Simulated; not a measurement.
# CH7NO2Si2: molecular dynamics

Purpose: to follow the molecule's vibrations and see whether its bonds hold. The start is relaxed first. Runs: 150 steps of 0.25 fs at constant energy, with velocities drawn for 100 K; 150 steps of 0.25 fs under a Langevin thermostat, set from 1000 K to 250 K by a schedule. SMILES of the start: N[Si]1(O)C[SiH]1O.

Program: an electronic-structure code. Level of theory: RKS PBE0-D4/def2-SVP. These are calculated values, not measurements.

## 1. The starting structure

Bond lengths: N1–Si2 1.677 Å, Si2–O3 1.659 Å, Si2–C4 1.838 Å, C4–Si5 1.687 Å, Si5–O6 1.680 Å, N1–H7 1.056 Å, N1–H8 0.971 Å, O3–H9 0.978 Å, C4–H10 1.049 Å, C4–H11 1.129 Å, Si5–H12 1.484 Å, O6–H13 0.998 Å. Angles (14 of 17 angles, heavy atoms first): N1–Si2–O3 110.2°, N1–Si2–C4 101.0°, O3–Si2–C4 106.6°, Si2–C4–Si5 101.1°, C4–Si5–O6 116.9°, Si2–N1–H7 104.6°, Si2–N1–H8 108.3°, Si2–O3–H9 111.6°, Si2–C4–H10 110.7°, Si2–C4–H11 108.8°, Si5–C4–H10 118.5°, Si5–C4–H11 115.2°, C4–Si5–H12 120.6°, O6–Si5–H12 109.7°.

As a file:

```xyz
13

N    -1.8806   -0.6219    0.3287
Si   -0.7516    0.4255   -0.3360
O    -1.0448    0.6314   -1.9562
C     0.7802   -0.5813   -0.2046
Si    1.8016    0.4867    0.6090
O     1.5262    0.6992    2.2531
H    -2.8159   -0.2166    0.0516
H    -1.8285   -1.4680   -0.1447
H    -0.3239    1.1282   -2.3919
H     1.0737   -0.9357   -1.1478
H     0.5416   -1.5350    0.3498
H     2.1836    1.7825   -0.0056
H     0.7588    0.1703    2.6096
```

## 2. Relaxing the start

File input.yaml:

```yaml
crystal:
  periodic: [false, false, false]
  atoms:
    - { symbol: "N", position_ang: [-1.8806, -0.6219, 0.3287] }
    - { symbol: Si, position_ang: [-0.7516, 0.4255, -0.336] }
    - { symbol: O, position_ang: [-1.0448, 0.6314, -1.9562] }
    - { symbol: C, position_ang: [0.7802, -0.5813, -0.2046] }
    - { symbol: Si, position_ang: [1.8016, 0.4867, 0.609] }
    - { symbol: O, position_ang: [1.5262, 0.6992, 2.2531] }
    - { symbol: H, position_ang: [-2.8159, -0.2166, 0.0516] }
    - { symbol: H, position_ang: [-1.8285, -1.468, -0.1447] }
    - { symbol: H, position_ang: [-0.3239, 1.1282, -2.3919] }
    - { symbol: H, position_ang: [1.0737, -0.9357, -1.1478] }
    - { symbol: H, position_ang: [0.5416, -1.535, 0.3498] }
    - { symbol: H, position_ang: [2.1836, 1.7825, -0.0056] }
    - { symbol: H, position_ang: [0.7588, 0.1703, 2.6096] }
basis:
  gaussian: { orbitals: def2-SVP }
hamiltonian:
  xc: pbe0
  dispersion: d4
relax:
  f_tol: 0.02
  max_steps: 40
scf:
  lower_state_search: "off"
output:
  orbitals: {}
```

Run with:

```bash
$ dft run input.yaml --threads 2 --pin off --max-ram 3072MiB --backend cpu --events-out ev --progress --plain --runs-dir out
```

Output, cut to the lines that bear on the results:

```text
Warning: RAYON_NUM_THREADS=2 ignored (pool sized by the plan → 2); use --threads N
[...]
Functional definition: PBE0
[...]
1326 factors; integrals over basis functions are off by at most 3.5e-4 eV
[...]
mean field -22465.18817530 eV, -825.5804379906 hartree, gradient 3.8e-6 eV, S^2 0.000000; 0 other end points of the search recorded, 0 dependent functions left out
[...]
reference -22465.18820365 eV, -825.5804390328 hartree; 32, 32 occupied and 95, 95 virtual orbitals, 1326 factors
relax step   1: F+E_penalty+E_count = -22465.49280905 eV  Δ(F+E_penalty+E_count) = +0.000e0 eV  max|allowed force component| = 5.306e0 eV/Å  Δτ_max = 0.0000 Å  (19 SCF iters, accepted)
[...]
relax step   3: F+E_penalty+E_count = -22467.74653040 eV  Δ(F+E_penalty+E_count) = -8.071e-1 eV  max|allowed force component| = 1.856e0 eV/Å  Δτ_max = 0.1952 Å  (21 SCF iters, accepted)
[...]
relax step   5: F+E_penalty+E_count = -22468.40018759 eV  Δ(F+E_penalty+E_count) = -2.581e-1 eV  max|allowed force component| = 9.612e-1 eV/Å  Δτ_max = 0.1944 Å  (19 SCF iters, accepted)
[...]
relax step   7: F+E_penalty+E_count = -22468.52904210 eV  Δ(F+E_penalty+E_count) = -3.825e-2 eV  max|allowed force component| = 2.521e-1 eV/Å  Δτ_max = 0.2000 Å  (19 SCF iters, accepted)
[...]
relax step   9: F+E_penalty+E_count = -22468.54318827 eV  Δ(F+E_penalty+E_count) = -1.415e-2 eV  max|allowed force component| = 1.026e-1 eV/Å  Δτ_max = 0.0600 Å  (18 SCF iters, accepted)
[...]
relax step  10: F+E_penalty+E_count = -22468.54565519 eV  Δ(F+E_penalty+E_count) = -2.467e-3 eV  max|allowed force component| = 4.923e-2 eV/Å  Δτ_max = 0.0240 Å  (20 SCF iters, accepted)
[...]
1326 factors; integrals over basis functions are off by at most 4.8e-4 eV
mean field -22468.27453627 eV, -825.6938596644 hartree, gradient 1.2e-6 eV, S^2 0.000000; 0 other end points of the search recorded, 0 dependent functions left out
[...]
reference -22468.27456577 eV, -825.6938607485 hartree; 32, 32 occupied and 95, 95 virtual orbitals, 1326 factors
```

## 3. More of the same log: start relaxed

Output, continued, cut to the lines that bear on the results:

```text
relax step  11: F+E_penalty+E_count = -22468.54987329 eV  Δ(F+E_penalty+E_count) = -4.218e-3 eV  max|allowed force component| = 1.130e-1 eV/Å  Δτ_max = 0.0825 Å  (19 SCF iters, accepted)
[...]
relax step  13: F+E_penalty+E_count = -22468.55513291 eV  Δ(F+E_penalty+E_count) = -3.048e-3 eV  max|allowed force component| = 1.834e-1 eV/Å  Δτ_max = 0.1513 Å  (19 SCF iters, accepted)
[...]
relax step  15: F+E_penalty+E_count = -22468.55920424 eV  Δ(F+E_penalty+E_count) = -1.574e-3 eV  max|allowed force component| = 9.095e-2 eV/Å  Δτ_max = 0.0684 Å  (18 SCF iters, accepted)
[...]
relax step  17: F+E_penalty+E_count = -22468.56079312 eV  Δ(F+E_penalty+E_count) = -7.019e-4 eV  max|allowed force component| = 5.929e-2 eV/Å  Δτ_max = 0.0126 Å  (20 SCF iters, accepted)
[...]
Atom 5 at     1.079961     0.628804     2.256509 Å, force    -0.008392    -0.005373    -0.001831 eV/Å
Atom 6 at    -2.552850     0.181577     0.642469 Å, force    -0.001262     0.000705     0.000680 eV/Å
Atom 7 at    -2.061377    -1.375413     0.325031 Å, force    -0.002058    -0.004262    -0.000529 eV/Å
Atom 8 at    -0.642570     1.270402    -2.604947 Å, force    -0.001718    -0.001388    -0.002324 eV/Å
Atom 9 at     1.673759    -0.836896    -1.297916 Å, force    -0.000970    -0.000684     0.001857 eV/Å
Atom 10 at     0.993961    -1.898710     0.002058 Å, force    -0.000720     0.002222     0.000341 eV/Å
Atom 11 at     2.506145     1.487296     0.330987 Å, force    -0.001012    -0.001718     0.000768 eV/Å
Atom 12 at     0.207406     0.295469     2.499874 Å, force     0.008787     0.004540    -0.002782 eV/Å
Dipole moment:    -0.323425    -0.044438    -0.192049 e Å
Checks for a lower state left out: stability, starts, cluster_reference, orbital_swaps, neighbouring_geometries, increment
```

Wall time 1.8 min (2 threads of Arm Neoverse N1, shared host); peak memory 0.28 GiB.

Step by step:

| step | energy from step 1 (eV) | largest force component (eV/Å) |
| --- | --- | --- |
| 1 | 0.0000 | 5.3058 |
| 2 | -1.4466 | 3.0358 |
| 3 | -2.2537 | 1.8557 |
| 4 | -2.6493 | 1.5316 |
| 5 | -2.9074 | 0.9612 |
| 6 | -2.9980 | 0.4939 |
| 7 | -3.0362 | 0.2521 |
| 8x | -2.9820 | 0.6354 |
| 9 | -3.0504 | 0.1026 |
| 10 | -3.0528 | 0.0492 |
| 11 | -3.0571 | 0.1130 |
| 12 | -3.0593 | 0.1040 |
| 13 | -3.0623 | 0.1834 |
| 14 | -3.0648 | 0.1473 |
| 15 | -3.0664 | 0.0909 |
| 16 | -3.0673 | 0.0736 |
| 17 | -3.0680 | 0.0593 |
| 18 | -3.0683 | 0.0382 |
| 19 | -3.0684 | 0.0088 |

Step 1 is the start. 1 step was tried and not accepted (8; marked x where the table lists them).

After: Bond lengths: N1–Si2 1.728 Å, Si2–O3 1.667 Å, Si2–C4 1.880 Å, Si2–Si5 2.246 Å, C4–Si5 1.923 Å, Si5–O6 1.669 Å, N1–H7 1.015 Å, N1–H8 1.016 Å, O3–H9 0.962 Å, C4–H10 1.105 Å, C4–H11 1.100 Å, Si5–H12 1.488 Å, O6–H13 0.965 Å. Angles (14 of 23 angles, heavy atoms first): N1–Si2–O3 112.7°, N1–Si2–C4 108.3°, N1–Si2–Si5 107.8°, O3–Si2–C4 123.0°, O3–Si2–Si5 136.2°, C4–Si2–Si5 54.7°, Si2–C4–Si5 72.4°, Si2–Si5–C4 52.9°, Si2–Si5–O6 116.4°, C4–Si5–O6 117.9°, Si2–N1–H7 118.4°, Si2–N1–H8 117.8°, Si2–O3–H9 115.6°, Si2–C4–H10 112.8°.

Pairs that crossed the distance rule for bonds on the way: came closer Si2–Si5.

## 4. Run 1

150 steps of 0.25 fs at constant energy, with velocities drawn for 100 K, from the relaxed start. H is given a mass of 3.016 u.

File input.yaml:

```yaml
crystal:
  periodic: [false, false, false]
  atoms:
    - { symbol: "N", position_ang: [-1.755348, -0.413079, 0.440612] }
    - { symbol: Si, position_ang: [-0.537849, 0.179225, -0.632356] }
    - { symbol: O, position_ang: [-1.149495, 0.610021, -2.122472] }
    - { symbol: C, position_ang: [0.998862, -0.884554, -0.424782] }
    - { symbol: Si, position_ang: [1.259796, 0.721157, 0.599933] }
    - { symbol: O, position_ang: [1.079961, 0.628804, 2.256509] }
    - { symbol: H, position_ang: [-2.55285, 0.181577, 0.642469] }
    - { symbol: H, position_ang: [-2.061377, -1.375413, 0.325031] }
    - { symbol: H, position_ang: [-0.64257, 1.270402, -2.604947] }
    - { symbol: H, position_ang: [1.673759, -0.836896, -1.297916] }
    - { symbol: H, position_ang: [0.993961, -1.89871, 0.002058] }
    - { symbol: H, position_ang: [2.506145, 1.487296, 0.330987] }
    - { symbol: H, position_ang: [0.207406, 0.295469, 2.499874] }
basis:
  gaussian: { orbitals: def2-SVP }
hamiltonian:
  xc: pbe0
  dispersion: d4
md:
  timestep: 0.25
  n_steps: 150
  ensemble: nve
  temperature: 100.0
  initial_velocities: maxwell_boltzmann
  seed: 933254
  masses: [{ species: H, mass: 3.016 }]
scf:
  lower_state_search: "off"
```

Run with:

```bash
$ dft run input.yaml --threads 2 --pin off --max-ram 3072MiB --backend cpu --events-out ev --progress --plain --runs-dir out
```

Output, cut to the lines that bear on the results:

```text
Warning: RAYON_NUM_THREADS=2 ignored (pool sized by the plan → 2); use --threads N
[...]
Functional definition: PBE0
[...]
1325 factors; integrals over basis functions are off by at most 4.5e-4 eV
[...]
mean field -22468.28115971 eV, -825.6941030715 hartree, gradient 8.3e-6 eV, S^2 0.000000; 0 other end points of the search recorded, 0 dependent functions left out
[...]
reference -22468.28118899 eV, -825.6941041474 hartree; 32, 32 occupied and 95, 95 virtual orbitals, 1325 factors
md step     0: t =     0.00 fs  T =   100.0 K  F+E_penalty+E_count = -22468.56116608 eV  E_kin = 0.142186 eV  conserved = -22468.41898008 eV  (15 SCF iters)
[...]
md step    18: t =     4.50 fs  T =    44.5 K  F+E_penalty+E_count = -22468.48213485 eV  E_kin = 0.063290 eV  conserved = -22468.41884443 eV  (13 SCF iters)
[...]
md step    36: t =     9.00 fs  T =    62.1 K  F+E_penalty+E_count = -22468.50728591 eV  E_kin = 0.088341 eV  conserved = -22468.41894488 eV  (14 SCF iters)
[...]
md step    54: t =    13.50 fs  T =    30.1 K  F+E_penalty+E_count = -22468.46161365 eV  E_kin = 0.042759 eV  conserved = -22468.41885488 eV  (14 SCF iters)
[...]
md step    72: t =    18.00 fs  T =    56.7 K  F+E_penalty+E_count = -22468.49955808 eV  E_kin = 0.080630 eV  conserved = -22468.41892858 eV  (14 SCF iters)
md step    73: t =    18.25 fs  T =    54.3 K  F+E_penalty+E_count = -22468.49613225 eV  E_kin = 0.077212 eV  conserved = -22468.41892012 eV  (14 SCF iters)
md step    74: t =    18.50 fs  T =    51.7 K  F+E_penalty+E_count = -22468.49239666 eV  E_kin = 0.073485 eV  conserved = -22468.41891137 eV  (14 SCF iters)
```

## 5. The output, continued: dynamics from the start

Output, continued, cut to the lines that bear on the results:

```text
md step    75: t =    18.75 fs  T =    48.9 K  F+E_penalty+E_count = -22468.48848790 eV  E_kin = 0.069585 eV  conserved = -22468.41890264 eV  (14 SCF iters)
[...]
md step    94: t =    23.50 fs  T =    46.3 K  F+E_penalty+E_count = -22468.48467191 eV  E_kin = 0.065770 eV  conserved = -22468.41890145 eV  (14 SCF iters)
[...]
md step   113: t =    28.25 fs  T =    43.1 K  F+E_penalty+E_count = -22468.48020395 eV  E_kin = 0.061313 eV  conserved = -22468.41889054 eV  (14 SCF iters)
[...]
md step   132: t =    33.00 fs  T =    68.4 K  F+E_penalty+E_count = -22468.51618733 eV  E_kin = 0.097235 eV  conserved = -22468.41895195 eV  (14 SCF iters)
[...]
md step   149: t =    37.25 fs  T =    41.8 K  F+E_penalty+E_count = -22468.47832060 eV  E_kin = 0.059458 eV  conserved = -22468.41886298 eV  (13 SCF iters)
[...]
Atom 5 at     1.133296     0.614030     2.281177 Å, force    -0.488535     0.005024     0.329545 eV/Å
Atom 6 at    -2.547006     0.212436     0.608710 Å, force    -0.161244     0.003870     0.057963 eV/Å
Atom 7 at    -2.093781    -1.362835     0.307215 Å, force    -0.044036     0.000843    -0.011474 eV/Å
Atom 8 at    -0.706091     1.271682    -2.629925 Å, force     0.223604     0.277710    -0.167265 eV/Å
Atom 9 at     1.710972    -0.719672    -1.298098 Å, force    -0.820021    -0.345810     0.837017 eV/Å
Atom 10 at     1.005415    -1.881051    -0.059892 Å, force     0.063515    -1.145136     0.324797 eV/Å
Atom 11 at     2.471633     1.512413     0.322321 Å, force    -0.011429    -0.142159     0.006942 eV/Å
Atom 12 at     0.230777     0.440171     2.600843 Å, force     0.450314     0.006007    -0.220748 eV/Å
Dipole moment:    -0.340814     0.020924    -0.158938 e Å
Checks for a lower state left out: stability, starts, cluster_reference, orbital_swaps, neighbouring_geometries, increment
```

Wall time 12 min (2 threads of Arm Neoverse N1, shared host); peak memory 0.29 GiB.

## 6. The trajectory

One step in 11; energies are changes from step 0:

| time (fs) | T (K) | potential energy change (meV/atom) | total energy change (meV/atom) |
| --- | --- | --- | --- |
| 0.0 | 100 | 0.0 | 0.00 |
| 2.8 | 63 | 4.0 | 0.01 |
| 5.5 | 46 | 5.9 | 0.01 |
| 8.2 | 64 | 3.9 | 0.00 |
| 11.0 | 40 | 6.6 | 0.01 |
| 13.8 | 32 | 7.4 | 0.01 |
| 16.5 | 62 | 4.1 | 0.00 |
| 19.2 | 43 | 6.2 | 0.01 |
| 22.0 | 35 | 7.2 | 0.01 |
| 24.8 | 56 | 4.8 | 0.00 |
| 27.5 | 50 | 5.5 | 0.01 |
| 30.2 | 37 | 6.9 | 0.01 |
| 33.0 | 68 | 3.5 | 0.00 |
| 35.8 | 57 | 4.7 | 0.01 |
| 37.5 | 40 | 6.5 | 0.01 |

time (fs), T (K) and a bar:
```
      0.0        100 ##############################
      1.8         82 ######################
      3.2         55 ############
      5.0         44 #######
      6.5         54 ###########
      8.2         64 ###############
      9.8         56 ############
     11.5         34 ###
     13.0         27 
     14.8         45 #######
     16.2         61 ##############
     18.0         57 ############
     19.5         41 ######
     21.2         32 ##
     22.8         40 #####
     24.5         54 ###########
     26.0         59 #############
     27.8         48 ########
     29.2         36 ####
     31.0         43 #######
     32.5         63 ###############
     34.2         71 ##################
     35.8         57 ############
     37.5         40 #####
```

## 7. Frames from the trajectory

Positions (Å) and forces (eV/Å):

```xyz
13
time_fs=4.8 T=44 dE=0.0795
N    -1.761   -0.410    0.445    0.337    0.266   -0.129
Si   -0.547    0.189   -0.640    0.562   -0.485    0.688
O    -1.148    0.599   -2.120   -0.015    0.394   -0.596
C     1.018   -0.890   -0.420    0.397    1.149   -1.522
Si    1.254    0.717    0.606   -0.181   -0.244   -0.160
O     1.087    0.625    2.261    0.398    0.180   -0.084
H    -2.558    0.185    0.635   -0.119    0.029    0.041
H    -2.055   -1.368    0.320   -0.148   -0.279   -0.014
H    -0.644    1.274   -2.597   -0.175   -0.210    0.105
H     1.718   -0.831   -1.343   -0.912   -0.093    1.256
H     1.004   -1.883   -0.004    0.023   -0.776    0.282
H     2.490    1.458    0.311    0.256    0.229    0.000
H     0.215    0.324    2.514   -0.423   -0.160    0.132
13
time_fs=9.5 T=58 dE=0.0593
N    -1.763   -0.404    0.447    0.011   -0.214   -0.165
Si   -0.553    0.195   -0.642    0.797   -0.649    0.791
O    -1.147    0.592   -2.125   -0.398   -0.032   -0.315
C     1.043   -0.879   -0.437   -0.948   -0.242    0.407
Si    1.248    0.711    0.611    0.037   -0.107   -0.305
O     1.097    0.623    2.265   -0.498   -0.119    0.245
H    -2.570    0.189    0.630    0.081   -0.107   -0.006
H    -2.057   -1.374    0.314   -0.005    0.273    0.061
H    -0.654    1.268   -2.586    0.174    0.296   -0.284
H     1.707   -0.830   -1.312    0.092   -0.010   -0.044
H     1.015   -1.908    0.004    0.040    0.559   -0.291
H     2.490    1.443    0.291    0.152    0.234    0.059
H     0.203    0.345    2.534    0.465    0.117   -0.154
13
time_fs=14.0 T=35 dE=0.0924
N    -1.764   -0.400    0.447   -0.046   -0.184   -0.120
Si   -0.553    0.196   -0.639    0.652   -0.573    0.395
O    -1.150    0.587   -2.134   -0.076    0.216   -0.230
C     1.050   -0.871   -0.447   -1.812   -0.566    1.601
Si    1.242    0.705    0.613    0.460    0.200   -0.266
O     1.102    0.620    2.271   -0.050    0.012    0.004
H    -2.578    0.187    0.625    0.138   -0.075   -0.011
H    -2.060   -1.367    0.313   -0.011    0.147    0.041
H    -0.656    1.276   -2.590   -0.036   -0.002   -0.081
H     1.703   -0.830   -1.286    0.927    0.100   -1.161
H     1.028   -1.904   -0.004   -0.010    0.675   -0.321
H     2.499    1.444    0.276   -0.153    0.078    0.155
H     0.212    0.369    2.547    0.018   -0.029   -0.007
13
time_fs=18.8 T=49 dE=0.0727
N    -1.765   -0.398    0.445    0.209    0.094   -0.063
Si   -0.548    0.193   -0.633    0.178   -0.309   -0.250
O    -1.154    0.583   -2.146    0.284    0.326    0.102
C     1.032   -0.870   -0.437    0.015    0.733   -0.933
Si    1.239    0.699    0.614    0.664    0.437   -0.027
O     1.108    0.618    2.277    0.402    0.146   -0.281
H    -2.577    0.181    0.620   -0.050    0.147    0.040
H    -2.065   -1.353    0.313   -0.107   -0.371   -0.037
H    -0.660    1.284   -2.599   -0.193   -0.256    0.105
H     1.744   -0.824   -1.316   -0.602    0.102    0.659
H     1.041   -1.864   -0.030   -0.096   -0.869    0.361
H     2.498    1.450    0.271   -0.280   -0.032    0.188
H     0.223    0.392    2.560   -0.425   -0.149    0.136
13
time_fs=23.5 T=46 dE=0.0765
N    -1.764   -0.397    0.442   -0.096   -0.322   -0.024
Si   -0.542    0.188   -0.629   -0.326    0.076   -0.790
O    -1.155    0.583   -2.156    0.089   -0.283    0.798
C     1.011   -0.859   -0.440    0.730   -0.181   -0.943
Si    1.241    0.698    0.614    0.406    0.483    0.226
O     1.116    0.616    2.281   -0.477   -0.068   -0.012
H    -2.578    0.184    0.617    0.053    0.113    0.011
H    -2.076   -1.358    0.312    0.061    0.053    0.004
H    -0.675    1.279   -2.604    0.159    0.227   -0.183
H     1.752   -0.810   -1.311   -0.880    0.125    0.852
H     1.047   -1.871   -0.036   -0.148   -0.327    0.153
H     2.480    1.456    0.279   -0.051    0.043    0.109
H     0.212    0.407    2.579    0.480    0.060   -0.200
13
time_fs=28.0 T=45 dE=0.0776
N    -1.764   -0.399    0.439   -0.264   -0.308   -0.010
Si   -0.538    0.184   -0.630   -0.545    0.270   -0.803
O    -1.154    0.581   -2.157    0.267   -0.010    0.605
C     1.001   -0.851   -0.455   -0.330   -1.494    1.277
Si    1.246    0.699    0.616   -0.077    0.288    0.329
O     1.120    0.615    2.283   -0.009    0.030   -0.180
H    -2.576    0.194    0.615    0.215   -0.043   -0.031
H    -2.084   -1.362    0.311    0.101    0.215    0.018
H    -0.682    1.284   -2.618   -0.023   -0.070    0.043
H     1.711   -0.788   -1.261    0.547    0.167   -0.854
H     1.043   -1.899   -0.032   -0.185    0.827   -0.333
H     2.459    1.464    0.293    0.278    0.180   -0.003
H     0.225    0.423    2.587    0.026   -0.053   -0.059
13
time_fs=32.8 T=66 dE=0.0484
N    -1.767   -0.405    0.435    0.228    0.214   -0.083
Si   -0.538    0.181   -0.637   -0.438    0.180   -0.289
O    -1.150    0.579   -2.151    0.244    0.241    0.145
C     0.987   -0.866   -0.452   -0.148   -0.176    0.846
Si    1.250    0.703    0.620   -0.330    0.050    0.098
O     1.125    0.614    2.283    0.445    0.149   -0.231
H    -2.561    0.203    0.611   -0.032    0.024    0.028
H    -2.086   -1.356    0.310   -0.100   -0.263   -0.042
H    -0.691    1.285   -2.629   -0.131   -0.267    0.205
H     1.698   -0.754   -1.257    0.480    0.042   -0.749
H     1.027   -1.883   -0.046   -0.078   -0.161    0.005
H     2.455    1.484    0.309    0.307    0.124   -0.041
H     0.239    0.436    2.592   -0.447   -0.158    0.108
13
time_fs=37.5 T=40 dE=0.0848
N    -1.768   -0.408    0.430    0.244    0.066   -0.140
Si   -0.541    0.179   -0.646   -0.107    0.013    0.359
O    -1.143    0.578   -2.141   -0.300   -0.203    0.047
C     0.971   -0.883   -0.436    1.132    1.436   -1.105
Si    1.252    0.707    0.625   -0.182    0.027   -0.318
O     1.133    0.614    2.281   -0.488    0.005    0.330
H    -2.547    0.212    0.609   -0.161    0.004    0.058
H    -2.094   -1.363    0.307   -0.044    0.001   -0.011
H    -0.706    1.272   -2.630    0.224    0.278   -0.167
H     1.711   -0.720   -1.298   -0.820   -0.346    0.837
H     1.005   -1.881   -0.060    0.064   -1.145    0.325
H     2.472    1.512    0.322   -0.011   -0.142    0.007
H     0.231    0.440    2.601    0.450    0.006   -0.221
```

Reading of run 1. The temperature starts at 100 K and averages 49 K in the second half, where it ranges from 32 to 72 K; a mean near half the start is what vibrations about a minimum give, since they share energy equally between motion and strain. The total energy strays from its start by at most 0.01 meV/atom, 0.2 % of the mean kinetic energy, so a step of 0.25 fs is short enough over this time. The bonds all hold.

(Continued in part 2 of 2.)
